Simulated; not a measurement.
# Cl2H6Si3: single point in a Gaussian basis, by script

Wanted for Cl2H6Si3: a single point in a Gaussian basis.

All numbers are computed with an electronic-structure code through its Python package. Level of theory: B2GP-PLYP/def2-TZVP.

### Step 1. The system

Bond lengths: Cl1–Si2 1.991 Å, Si2–Si3 2.304 Å, Si3–Si4 2.375 Å, Si4–Cl5 2.082 Å, Si2–H6 1.479 Å, Si2–H7 1.508 Å, Si3–H8 1.440 Å, Si3–H9 1.442 Å, Si4–H10 1.424 Å, Si4–H11 1.478 Å. Angles (14 of 18 angles, heavy atoms first): Cl1–Si2–Si3 111.2°, Si2–Si3–Si4 99.2°, Si3–Si4–Cl5 107.9°, Cl1–Si2–H6 105.9°, Cl1–Si2–H7 108.1°, Si3–Si2–H6 112.2°, Si3–Si2–H7 111.6°, Si2–Si3–H8 111.1°, Si2–Si3–H9 110.4°, Si4–Si3–H8 111.3°, Si4–Si3–H9 112.4°, Si3–Si4–H10 110.3°, Si3–Si4–H11 108.5°, Cl5–Si4–H10 109.2°.

No structure file is read: the coordinates are typed or built in the script.

### Step 2. The script

The input, cl2h6si3_energy.py:

```python
"""Single point of Cl2H6Si3 in a Gaussian basis."""

import json

import dft as az

GEOMETRY = """
Cl   -1.76680    2.35720    1.98610
Si   -0.25290    1.30960    1.22830
Si   -0.98830   -0.17540   -0.37280
Si    1.08930   -1.17340   -0.94660
Cl    0.72450   -2.61580   -2.40300
H     0.38060    0.62580    2.37640
H     0.75160    2.28190    0.66270
H    -1.89340   -1.14120    0.19390
H    -1.58340    0.53170   -1.47960
H     1.98020   -0.19340   -1.47070
H     1.62390   -1.86420    0.24590
"""

geometry = az.Crystal.molecule()
for line in GEOMETRY.strip().splitlines():
    symbol, *xyz = line.split()
    geometry = geometry.atom(symbol, [float(v) for v in xyz])

calculation = geometry.calculation()
calculation = calculation.basis(gaussian="def2-TZVP")
calculation = calculation.functional(az.LibraryFunctional("B2GP-PLYP"))
out = calculation.run()
data = out.report

for key in ("converged", "free_energy_ev", "reference_energy_ev", "n_frozen", "n_occupied", "n_virtual"):
    print(f"{key:22s} {data[key]}")

field = data["mean_field"]
print("<S^2> =", round(abs(field["state"]["spin_squared"]), 4), " relativity:", field["relativity"])
print("passes:", field["passes"])
if "symmetry" in field:
    print("occupied orbitals by irrep:", field["symmetry"]["occupied"])
with open("cl2h6si3.json", "w") as handle:
    json.dump({k: data[k] for k in ("free_energy_ev", "reference_energy_ev", "n_occupied", "n_virtual")}, handle, indent=1)
```

### Step 3. The run

Run with:

```bash
python cl2h6si3_energy.py
```

Log:

```text
converged              True
free_energy_ev         -48756.61259343857
reference_energy_ev    -48748.43323939481
n_frozen               25
n_occupied             [16, 16]
n_virtual              [180, 180]
<S^2> = 0.0  relativity: none
passes: {'evaluations': 16, 'products': 25}
occupied orbitals by irrep: [{'A': 41}, {'A': 41}]
```

Run time: 22 s. Hardware: 1 thread of Arm Neoverse V2, shared host; peak memory 0.58 GiB.

cl2h6si3.json, as written:

```json
{
 "free_energy_ev": -48756.61259343857,
 "reference_energy_ev": -48748.43323939481,
 "n_occupied": [
  16,
  16
 ],
 "n_virtual": [
  180,
  180
 ]
}
```

Lines on the test bed's own set-up are left out of the output.

### Step 4. The run's own record

From the engine's report, whether the script printed it or not:

| item | value |
| --- | --- |
| SCF cycles in all | 19 |
| orbitals (without the frozen core) | 196 |
| total energy (eV) | -48756.61259 |

### Step 5. The same input on the command line

Run from a file, the same calculation prints its log.

The input, input.yaml:

```yaml
crystal:
  periodic: [false, false, false]
  atoms:
    - { symbol: Cl, position_ang: [-1.7668, 2.3572, 1.9861] }
    - { symbol: Si, position_ang: [-0.2529, 1.3096, 1.2283] }
    - { symbol: Si, position_ang: [-0.9883, -0.1754, -0.3728] }
    - { symbol: Si, position_ang: [1.0893, -1.1734, -0.9466] }
    - { symbol: Cl, position_ang: [0.7245, -2.6158, -2.403] }
    - { symbol: H, position_ang: [0.3806, 0.6258, 2.3764] }
    - { symbol: H, position_ang: [0.7516, 2.2819, 0.6627] }
    - { symbol: H, position_ang: [-1.8934, -1.1412, 0.1939] }
    - { symbol: H, position_ang: [-1.5834, 0.5317, -1.4796] }
    - { symbol: H, position_ang: [1.9802, -0.1934, -1.4707] }
    - { symbol: H, position_ang: [1.6239, -1.8642, 0.2459] }
basis:
  gaussian: { orbitals: def2-TZVP }
hamiltonian:
  xc: { name: B2GP-PLYP }
```

Run with:

```bash
dft run input.yaml --threads 1 --pin off --max-ram 4096MiB --backend cpu --events-out ev --progress --plain --runs-dir out
```

Log, shortened:

```text
Warning: RAYON_NUM_THREADS=1 ignored (pool sized by the plan → 1); use --threads N
[...]
Functional definition: B2GP-PLYP
[...]
1391 factors; integrals over basis functions are off by at most 7.4e-4 eV
[...]
mean field -48748.43307700 eV, -1791.4718727050 hartree, gradient 7.5e-6 eV, S^2 0.000000; 0 other end points of the search recorded, 0 dependent functions left out
25 core orbitals not correlated: weight in the atoms' cores, before any rotation towards them, 1.000 or more for the frozen orbitals, at most 0.000 for the correlated occupied ones
reference -48748.43323939 eV, -1791.4718786729 hartree; 16, 16 occupied and 180, 180 virtual orbitals, 1391 factors
second order -22.72042790 eV of doubles, -0.00000000 eV of singles
Total energy: -48756.61259344 eV, -1791.7724643899 hartree
```

Wall time 22 s (1 thread of Arm Neoverse V2, shared host); peak memory 0.52 GiB.

Script and command line differ by 0.000 meV in the energy.

### Step 6. Summary of results

```
    quantity           value
total energy  -48756.6126 eV
```

**Reading.** The geometry is a force-field or estimated start, not a minimum of this method, and the basis set is short of its limit. For a double hybrid the total adds scaled second-order correlation to the self-consistent reference.
